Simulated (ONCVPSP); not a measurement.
# An ONCV potential for mercury, from input to tests

Aim: build the potential from the settings below, then test how well it stands in for the atom: other configurations, scattering, ghost states and the plane-wave cutoff that it needs.

The numbers are computed with ONCVPSP 4.0.1 (PBE, scalar-relativistic, spin-unpolarised reference atom).

## (1) Settings

The settings as typed:

```json
{
  "element": "mercury (Hg, Z = 80)",
  "type": "optimised norm-conserving Vanderbilt (ONCV)",
  "frozen core": "[Kr] 4d10 4f14",
  "valence charge": "20",
  "reference configuration": "5s2 5p6 5d10 6s1.75 6p0.25",
  "partial waves": "5s+6s: rc 1.75 bohr, ncon 5, nbas 8, qcut 8.4 1/bohr, 2 projectors; 5p+6p: rc 1.45 bohr, ncon 4, nbas 7, qcut 10.2 1/bohr, 3 projectors, debl 3.7 Ha; 5d: rc 1.65 bohr, ncon 3, nbas 7, qcut 11.4 1/bohr, 2 projectors, debl 1.1 Ha",
  "local potential": "polynomial inside 0.90 bohr (lpopt 5, dvloc0 0 Ha)",
  "core correction": "Teter function, parameters optimised by the program"
}
```

An earlier all-electron run gives the scale for the radii.

All-electron outer shells of the reference configuration (PBE, scalar-relativistic, ld1.x):

```json
{"shell": "4d", "level (eV)": "-349.36", "outermost node (bohr)": "0.20", "outermost maximum (bohr)": "0.40"}
{"shell": "5s", "level (eV)": "-118.80", "outermost node (bohr)": "0.47", "outermost maximum (bohr)": "0.82"}
{"shell": "4f", "level (eV)": "-96.50", "outermost node (bohr)": "–", "outermost maximum (bohr)": "0.37"}
{"shell": "5p", "level (eV)": "-67.14", "outermost node (bohr)": "0.51", "outermost maximum (bohr)": "0.93"}
{"shell": "5d", "level (eV)": "-10.46", "outermost node (bohr)": "0.55", "outermost maximum (bohr)": "1.17"}
{"shell": "6s", "level (eV)": "-7.26", "outermost node (bohr)": "1.08", "outermost maximum (bohr)": "2.18"}
{"shell": "6p", "level (eV)": "-1.37", "outermost node (bohr)": "1.28", "outermost maximum (bohr)": "3.30"}
```

## (2) The generation run

Input file Hg.dat:

```
# ATOM AND REFERENCE CONFIGURATION
# atsym  z   nc   nv     iexc    psfile
  Hg 80.00   10    5        4      upf
#
#   n    l    f
    1    0    2.00
    2    0    2.00
    2    1    6.00
    3    0    2.00
    3    1    6.00
    3    2   10.00
    4    0    2.00
    4    1    6.00
    4    2   10.00
    4    3   14.00
    5    0    2.00
    5    1    6.00
    5    2   10.00
    6    0    1.75
    6    1    0.25
#
# PSEUDOPOTENTIAL AND OPTIMIZATION
# lmax
    2
#
#   l,   rc,      ep,       ncon, nbas, qcut
    0    1.75    0.00    5    8    8.40
    1    1.45    0.00    4    7   10.20
    2    1.65    0.00    3    7   11.40
#
# LOCAL POTENTIAL
# lloc, lpopt,  rc(5),   dvloc0
    4    5    0.90    0.00
#
# VANDERBILT-KLEINMAN-BYLANDER PROJECTORs
# l, nproj, debl
    0    2    0.40
    1    3    3.70
    2    2    1.10
#
# MODEL CORE CHARGE
# icmod, fcfact, rcfact
    4    0.60    0.00
#
# LOG DERIVATIVE ANALYSIS
# epsh1, epsh2, depsh
   -6.00    5.00    0.04
#
# OUTPUT GRID
# rlmax, drl
    6.00    0.01
#
# TEST CONFIGURATIONS
# ncnf
    4
# nvcnf
#   n    l    f
    5
    5    0    2.00
    5    1    6.00
    5    2   10.00
    6    0    2.00
    6    1    0.00
#
    5
    5    0    2.00
    5    1    6.00
    5    2   10.00
    6    0    1.00
    6    1    0.00
#
    5
    5    0    2.00
    5    1    6.00
    5    2   10.00
    6    0    0.00
    6    1    0.00
#
    5
    5    0    2.00
    5    1    6.00
    5    2    9.00
    6    0    0.00
    6    1    0.00
#
```

Run with:

```
$ oncvpsp.x < Hg.dat > Hg.out
```

The output, Hg.out (without the consistency checks and plot data):

```text
ONCVPSP  (Optimized Norm-Conservinng Vanderbilt PSeudopotential)
scalar-relativistic version 4.0.1

#   n    l    f        energy (Ha)
    1    0    2.00    -3.0571327E+03
    2    0    2.00    -5.4183029E+02
    2    1    6.00    -4.6714386E+02
    3    0    2.00    -1.2859491E+02
    3    1    6.00    -1.0702158E+02
    3    2   10.00    -8.4351778E+01
    4    0    2.00    -2.8292281E+01
    4    1    6.00    -2.1221172E+01
    4    2   10.00    -1.2838745E+01
    4    3   14.00    -3.5464413E+00
    5    0    2.00    -4.3660063E+00
    5    1    6.00    -2.4674733E+00
    5    2   10.00    -3.8451915E-01
    6    0    1.75    -2.6696391E-01
    6    1    0.25    -5.0301965E-02

Reference configufation results
  iterations    26
  all-electron total energy (Ha)   -1.96226580D+04

Begin loop to  construct optimized pseudo wave functions
and semi-local pseudopoentials for all angular momenta

Calculating optimized projector #   1

 for l=   0

    Fraction of norm inside rc  0.990512
    Optimizing pswf for qcut=   8.41 a_B^-1,  ecut=  35.36 Ha
    Residual kinetic energy error=  2.28D-06 Ha

    Energy error per electron        Cutoff
         Ha          eV             Ha
         0.01000     0.27211       19.60
         0.00100     0.02721       25.38
         0.00010     0.00272       29.59
         0.00001     0.00027       33.29

Calculating optimized projector #   2

 for l=   0

    Fraction of norm inside rc  0.150771
    Optimizing pswf for qcut=   8.41 a_B^-1,  ecut=  35.36 Ha
    Residual kinetic energy error=  3.70D-06 Ha

    Energy error per electron        Cutoff
         Ha          eV             Ha
         0.01000     0.27211       16.62
         0.00100     0.02721       24.27
         0.00010     0.00272       29.42
         0.00001     0.00027       33.75

   Wellstate for l =  1  n =  7
     eigenvalue =   3.6497
     asymptotic potential =   4.1497
     half-point radius =  2.4774

Calculating optimized projector #   1

 for l=   1

    Fraction of norm inside rc  0.879517
    Optimizing pswf for qcut=  10.21 a_B^-1,  ecut=  52.12 Ha
    Residual kinetic energy error=  4.54D-07 Ha

    Energy error per electron        Cutoff
         Ha          eV             Ha
         0.01000     0.27211       25.17
         0.00100     0.02721       34.28
         0.00010     0.00272       40.68
         0.00001     0.00027       45.82

Calculating optimized projector #   2

 for l=   1

    Fraction of norm inside rc  0.016659
    Optimizing pswf for qcut=  10.21 a_B^-1,  ecut=  52.12 Ha
    Residual kinetic energy error=  9.20D-08 Ha

    Energy error per electron        Cutoff
         Ha          eV             Ha
         0.01000     0.27211        8.36
         0.00100     0.02721       23.98
         0.00010     0.00272       34.74
         0.00001     0.00027       41.83

Calculating optimized projector #   3

 for l=   1

    Fraction of norm inside rc  0.105606
    Optimizing pswf for qcut=  10.21 a_B^-1,  ecut=  52.12 Ha
    Residual kinetic energy error=  4.62D-06 Ha

    Energy error per electron        Cutoff
         Ha          eV             Ha
         0.01000     0.27211       27.32
         0.00100     0.02721       38.26
         0.00010     0.00272       45.50
         0.00001     0.00027       50.54

   Wellstate for l =  2  n =  6
     eigenvalue =   0.7155
     asymptotic potential =   1.2155
     half-point radius =  3.8915

Calculating optimized projector #   1

 for l=   2

    Fraction of norm inside rc  0.673426
    Optimizing pswf for qcut=  11.39 a_B^-1,  ecut=  64.85 Ha
    Residual kinetic energy error=  2.98D-09 Ha

    Energy error per electron        Cutoff
         Ha          eV             Ha
         0.01000     0.27211       16.73
         0.00100     0.02721       21.49
         0.00010     0.00272       38.98
         0.00001     0.00027       47.49

Calculating optimized projector #   2

 for l=   2

    Fraction of norm inside rc  0.113607
    Optimizing pswf for qcut=  11.39 a_B^-1,  ecut=  64.85 Ha
    Residual kinetic energy error=  1.18D-09 Ha

    Energy error per electron        Cutoff
         Ha          eV             Ha
         0.01000     0.27211       14.97
         0.00100     0.02721       19.63
         0.00010     0.00272       32.41
         0.00001     0.00027       44.26

Construct Vanderbilt / Kleinmman-Bylander projectors

B matrix Hermiticity error, ll=   0
   1   2    7.9023E-04

  Orthonormal projector coefficients  2.1864E+01  2.8617E+00

B matrix Hermiticity error, ll=   1
   1   2    2.2258E-04
   1   3   -1.2827E-03
   2   3    1.6017E-04

  Orthonormal projector coefficients  2.3701E+01  5.1822E+00  5.7001E-01

B matrix Hermiticity error, ll=   2
   1   2    1.4961E-04

  Orthonormal projector coefficients  1.0563E+01  1.0098E+00

Model core correction analysis
  based on d2Exc/dn_idn_j

d2excae - all-electron derivatives

   -3.046734D-02   -2.607547D-02   -1.360497D-02   -1.663218D-03
   -5.781166D-04
   -2.607553D-02   -2.534901D-02   -1.651645D-02   -2.319948D-03
   -5.962815D-04
   -1.360505D-02   -1.651650D-02   -1.761132D-02   -9.153457D-03
   -3.140209D-03
   -1.663181D-03   -2.319773D-03   -9.152671D-03   -2.385913D-02
   -1.675586D-02
   -5.781217D-04   -5.962494D-04   -3.139977D-03   -1.673588D-02
   -2.955280D-02

d2excps - pseudofunction derivatives with no core correction

   -5.211504D-02   -3.413401D-02   -1.597012D-02   -3.618499D-03
   -8.879033D-04
   -3.413583D-02   -3.100973D-02   -1.864841D-02   -3.012594D-03
   -7.972359D-04
   -1.597048D-02   -1.864857D-02   -1.845163D-02   -9.358651D-03
   -3.214415D-03
   -3.619553D-03   -3.012447D-03   -9.357861D-03   -2.404468D-02
   -1.678560D-02
   -8.879979D-04   -7.972154D-04   -3.214183D-03   -1.676562D-02
   -2.956214D-02

rms 2nd derivative error    5.140335E-03

rmatch, rhocmatch    0.7679   22.1995

Coarse scan for minimum error
  matrix elements: rms 2nd-derivative errors (mHa)
  column index : amplitude prefactor to rhocmatch
  row index : scale prefactor to rmatch

         1.500  2.000  2.500  3.000  3.500  4.000  4.500  5.000  5.500  6.000

  1.0    3.079  2.806  2.586  2.402  2.244  2.105  1.981  1.870  1.768  1.675
  1.1    2.703  2.350  2.062  1.821  1.614  1.434  1.274  1.133  1.006  0.893
  1.2    2.308  1.874  1.519  1.221  0.967  0.749  0.566  0.425  0.341  0.337
  1.3    1.904  1.393  0.974  0.626  0.351  0.229  0.351  0.546  0.742  0.929
  1.4    1.504  0.925  0.470  0.244  0.451  0.744  1.023  1.280  1.517  1.737
  1.5    1.125  0.530  0.364  0.696  1.072  1.420  1.736  2.025  2.289  2.533
  1.6    0.803  0.452  0.806  1.268  1.694  2.077  2.422  2.735  3.021  3.283
  1.7    0.622  0.768  1.307  1.824  2.285  2.696  3.064  3.395  3.696  3.971
  1.8    0.681  1.175  1.792  2.348  2.837  3.268  3.652  3.997  4.308  4.591
  1.9    0.913  1.582  2.250  2.835  3.344  3.790  4.185  4.537  4.855  5.142

Nelder-Mead iteration
 converged in  12 steps
amplitude prefactor, scale prefactor
    3.5869    1.3318

Optimized Teter model core charge

d2excps - pseudofunction derivatives with core correction

   -3.081947D-02   -2.560613D-02   -1.351504D-02   -1.926341D-03
   -5.962117D-04
   -2.560614D-02   -2.563443D-02   -1.690014D-02   -2.415056D-03
   -6.194338D-04
   -1.351509D-02   -1.690019D-02   -1.790756D-02   -9.207674D-03
   -3.155159D-03
   -1.926309D-03   -2.414879D-03   -9.206882D-03   -2.390044D-02
   -1.676363D-02
   -5.962164D-04   -6.194024D-04   -3.154927D-03   -1.674366D-02
   -2.955606D-02

rms 2nd derivative error    2.200803E-04

Pseudoatom total energy -155.245213

Diagnostic tests using Vanderbilt-Kleinman-Bylander pseudopotentials
  1 or more projectors used as specified by nproj input data

   l    rcore       rmatch      e in        delta e   norm test  slope test

   0   1.7532570   1.8064897  -4.3660063  -0.0000004   1.0002727   1.0002364
   0   1.7532570   1.8064897  -0.2669639   0.0000052   1.0000061   0.9999681

   1   1.4564923   1.5007145  -2.4674733  -0.0000010   1.0002442   1.0002570
   1   1.4564923   1.5007145  -0.0503020   0.0000037   1.0000923   1.0000795
   1   1.4564923   1.5007145   3.6496980   0.0001755   1.0005052   1.0005052

   2   1.6514513   1.7015930  -0.3845191  -0.0000026   1.0001228   1.0001367
   2   1.6514513   1.7015930   0.7154809   0.0000076   1.0003154   1.0003154

 Testing for bound ghosts
   n   l    E NL Schr. Eq   E Basis Diag.   E Cutoff

   1   0       -4.366007       -4.366004     86.59
       0                       -0.752568     86.59  WARNING - GHOST(-)
   2   0       -0.266959       -0.247706     86.59

   2   1       -2.467474       -2.467468    143.29
   3   1       -0.050298        0.156307    143.29

   3   2       -0.384522       -0.383013     94.70

 Testing for highly-localized positive-energy ghosts
       l    <radius>/rc     E Basis Diag.   E Cutoff

       1        0.666397       20.464035    143.29  WARNING - GHOST(+)

Test configuration 0

   n   l     f        eae           eps        diff
   1   0  2.0000-3057.13270984
   2   0  2.0000 -541.83029392
   2   1  6.0000 -467.14386446
   3   0  2.0000 -128.59490675
   3   1  6.0000 -107.02157679
   3   2 10.0000  -84.35177809
   4   0  2.0000  -28.29228056
   4   1  6.0000  -21.22117190
   4   2 10.0000  -12.83874508
   4   3 14.0000   -3.54644126
   5   0  2.0000   -4.36600627   -4.36600669   -4.25D-07
   5   1  6.0000   -2.46747328   -2.46747425   -9.72D-07
   5   2 10.0000   -0.38451915   -0.38452177   -2.62D-06
   6   0  1.7500   -0.26696391   -0.26695867    5.24D-06
   6   1  0.2500   -0.05030197   -0.05029822    3.74D-06

    Total energies and differences
      AE_ref= -1.96226580D+04  AE_tst= -1.96226580D+04  dif=  0.00D+00
      PS_ref= -1.55245213D+02  PS_tst= -1.55245213D+02  dif= -5.68D-13
      PSP excitation error=  5.68D-13

Test configuration 1

   n   l     f        eae           eps        diff
   1   0  2.0000-3057.10986604
   2   0  2.0000 -541.80785834
   2   1  6.0000 -467.12143130
   3   0  2.0000 -128.57233851
   3   1  6.0000 -106.99900870
   3   2 10.0000  -84.32924789
   4   0  2.0000  -28.26962435
   4   1  6.0000  -21.19851959
   4   2 10.0000  -12.81610892
   4   3 14.0000   -3.52379465
   5   0  2.0000   -4.34312593   -4.34285205    2.74D-04
   5   1  6.0000   -2.44441305   -2.44435345    5.96D-05
   5   2 10.0000   -0.36236400   -0.36238766   -2.37D-05
   6   0  2.0000   -0.25051602   -0.25049260    2.34D-05

    Total energies and differences
      AE_ref= -1.96226580D+04  AE_tst= -1.96227115D+04  dif= -5.35D-02
      PS_ref= -1.55245213D+02  PS_tst= -1.55298724D+02  dif= -5.35D-02
      PSP excitation error=  1.50D-05

Test configuration 2

   n   l     f        eae           eps        diff
   1   0  2.0000-3057.44386625
   2   0  2.0000 -542.13923203
   2   1  6.0000 -467.45285296
   3   0  2.0000 -128.90426274
   3   1  6.0000 -107.33094002
   3   2 10.0000  -84.66095667
   4   0  2.0000  -28.60197174
   4   1  6.0000  -21.53085126
   4   2 10.0000  -13.14835009
   4   3 14.0000   -3.85607981
   5   0  2.0000   -4.67663312   -4.67768194   -1.05D-03
   5   1  6.0000   -2.77914496   -2.77940101   -2.56D-04
   5   2 10.0000   -0.69244221   -0.69238413    5.81D-05
   6   0  1.0000   -0.54069072   -0.54077094   -8.02D-05

    Total energies and differences
      AE_ref= -1.96226580D+04  AE_tst= -1.96223187D+04  dif=  3.39D-01
      PS_ref= -1.55245213D+02  PS_tst= -1.54905781D+02  dif=  3.39D-01
      PSP excitation error= -1.51D-04

Test configuration 3

psatom: WARNING lschvkbb convergence error n,l,iter=   3   1   4
ea(ii),et,emin,emax -5.481273E-02 -6.029400E-02 -6.029400E-02 -6.029400E-02
run_config: WARNING for fully non-local PS atom, stg. 1
 WARNING no output for configuration 4

Test configuration 4

psatom: WARNING lschvkbb convergence error n,l,iter=   3   1   3
ea(ii),et,emin,emax -5.029822E-02 -5.532804E-02 -5.532804E-02 -5.532804E-02
run_config: WARNING for fully non-local PS atom, stg. 1
 WARNING no output for configuration 5
```

It took 5.5 s on 1 thread of Intel Xeon 6975P-C, shared host.

Partial waves on a coarse radial grid (AE all-electron, PS pseudo):

```csv
r (bohr),5d AE,5d PS,5p AE,5p PS
0.088,0.2833,0.0019,0.1877,0.0181
0.175,0.0723,0.0146,0.2515,0.0720
0.262,-0.3161,0.0470,-0.4129,0.1623
0.350,-0.4386,0.1056,-0.6206,0.2888
0.438,-0.3104,0.1914,-0.3450,0.4442
0.525,-0.0676,0.2991,0.1072,0.6136
0.612,0.1952,0.4212,0.5360,0.7817
0.700,0.4309,0.5481,0.8588,0.9308
0.788,0.6171,0.6663,1.0564,1.0422
0.875,0.7496,0.7643,1.1447,1.1046
0.962,0.8360,0.8371,1.1530,1.1169
1.050,0.8847,0.8827,1.1063,1.0838
1.138,0.9032,0.9019,1.0259,1.0155
1.225,0.8993,0.8991,0.9295,0.9260
1.312,0.8798,0.8800,0.8272,0.8265
1.400,0.8491,0.8494,0.7251,0.7249
1.487,0.8119,0.8119,0.6299,0.6298
1.575,0.7701,0.7700,0.5417,0.5416
1.662,0.7268,0.7267,0.4637,0.4636
1.750,0.6824,0.6823,0.3940,0.3939
1.838,0.6385,0.6384,0.3334,0.3333
1.925,0.5962,0.5961,0.2816,0.2815
2.012,0.5556,0.5555,0.2372,0.2371
2.100,0.5165,0.5164,0.1989,0.1988
2.188,0.4794,0.4794,0.1664,0.1664
2.275,0.4449,0.4449,0.1393,0.1392
```

Densities times 4π (e/bohr³); a dash where the program caps the true core:

```csv
r (bohr),pseudo valence,true core,model core
0.088,5.628,–,77.78
0.262,8.512,–,64.63
0.438,14.39,–,44.11
0.612,20.36,95.01,24.57
0.788,21.95,18.47,10.71
0.962,18.17,3.936,3.54
1.138,12.26,0.9153,0.779
1.312,7.447,0.2361,0.09081
1.487,4.395,0.06439,0.001179
1.662,2.647,0.01842,0.001542
1.838,1.642,0.005403,0.0008095
2.012,1.059,0.001656,1.261e-05
2.188,0.6992,0.0005128,6.781e-05
```

## (3) The configuration tests of the same run

2 tests gave no usable energy difference (5s2 5p6 5d10 6s0 6p0; 5s2 5p6 5d9 6s0 6p0).

Energies count from the reference configuration 5s2 5p6 5d10 6s1.75 6p0.25; the error is all-electron less pseudo.

| valence configuration | charge | ΔE all-electron (eV) | error AE − PS (meV) |
| --- | --- | --- | --- |
| 5s2 5p6 5d10 6s2 6p0 | 0 | -1.456 | +0.4 |
| 5s2 5p6 5d10 6s1 6p0 | +1 | 9.232 | -4.1 |

## (4) Does it scatter like the atom?

Taken from the files of the generation run. The phase is arctan(r·R′/R) of the radial function R, unwrapped, with energies in Ha. A pole is an energy at which the radial function vanishes at the test radius. The pseudo phase is shifted by a multiple of π to meet the all-electron one at the reference energy. Levels narrower than the energy grid can be missing from the poles. The last column is the largest difference on the grid between −0.5 and +0.5 Ha.

| channel | radius (bohr) | reference (Ha) | poles AE | poles PS | window around the reference with phases within 0.05 rad (Ha) | largest difference near zero (rad) |
| --- | --- | --- | --- | --- | --- | --- |
| s | 1.77 | -0.27 | -4.25, 4.17 | -4.25, -0.73, 4.18 | above -0.7 | 0.001 |
| p | 1.47 | -0.05 | -1.42 | -1.42 | the whole range | 0.000 |
| d | 1.67 | -0.38 | 0.85 | 0.85 | the whole range | 0.000 |

Phases (rad) along the scan:

```csv
E (Ha),s AE,s PS,p AE,p PS
-5.96,1.319,4.460,1.220,1.220
-5.40,1.273,4.415,1.164,1.164
-4.84,1.113,4.254,1.072,1.072
-4.28,-1.537,1.605,0.892,0.892
-3.72,-1.761,1.381,0.429,0.429
-3.16,-1.833,1.309,-0.601,-0.601
-2.60,-1.898,1.243,-1.215,-1.215
-2.04,-1.982,1.159,-1.444,-1.444
-1.48,-2.115,1.026,-1.562,-1.562
-0.92,-2.367,0.773,-1.639,-1.639
-0.36,-2.917,-2.917,-1.702,-1.702
0.20,-3.711,-3.710,-1.761,-1.761
0.76,-4.178,-4.177,-1.826,-1.826
1.32,-4.394,-4.393,-1.907,-1.907
1.88,-4.510,-4.510,-2.022,-2.022
2.44,-4.584,-4.583,-2.208,-2.208
3.00,-4.636,-4.635,-2.551,-2.551
3.56,-4.676,-4.675,-3.150,-3.149
4.12,-4.710,-4.709,-3.758,-3.758
4.68,-4.741,-4.740,-4.111,-4.110
```

## (5) Plane-wave cutoff and ghosts

Read off the output, the cutoffs (Ha) at which the residual kinetic energy of the hardest occupied pseudo-wave falls to 1 and 0.1 mHa per electron: 34 Ha and 41 Ha.

The program's own ghost test: GHOST(-) flagged for s at -20.5 eV; GHOST(+) flagged for p at 556.9 eV.

Cutoff (Ha) at which the first wave of each channel reaches a given error (Ha per electron):

```csv
error,s,p,d
1.0e-02,19.6,25.2,16.7
3.2e-03,22.7,30.1,19.0
1.0e-03,25.4,34.3,21.5
3.2e-04,27.7,37.6,32.1
1.0e-04,29.6,40.7,39.0
3.2e-05,31.4,43.2,43.7
1.0e-05,33.3,45.8,47.5
```

## (6) What came out

| quantity | value |
| --- | --- |
| cutoffs for 1 and 0.1 mHa per electron, occupied waves | 34 Ha and 41 Ha |
| bound ghosts | s at -20.48 eV |
| GHOST(+) flags | p at 557 eV |
| largest test error (AE − PS) | -4.1 meV, for 5s2 5p6 5d10 6s1 6p0 (2 tests unsolved) |
| largest phase difference near zero energy, channels read | 0.001 rad |
| rms error of d²Exc/dn², without and with the model core | 5.14 and 0.22 mHa |

It has a bound ghost (s), a state that the atom doesn't have, and that rules the file out. By total energies transferability is very good where solved: the largest error is 4.1 meV on 9.2 eV, for 5s2 5p6 5d10 6s1 6p0. Atomic tests can pass in spite of a ghost, since they solve only for the levels asked. Of the tests 2 gave no usable energy difference, which is a warning in itself. It counts as of middling hardness, with 34 Ha needed at the looser tolerance. At the looser tolerance the 5p wave is the slowest; 5s needs 25 Ha. Near zero energy the phases of the channels with partial waves agree within 0.001 rad. The pseudo curves have a pole with no partner nearby in the atom's: s at -0.73 Ha. The program also flags highly localised states, GHOST(+) (p). 
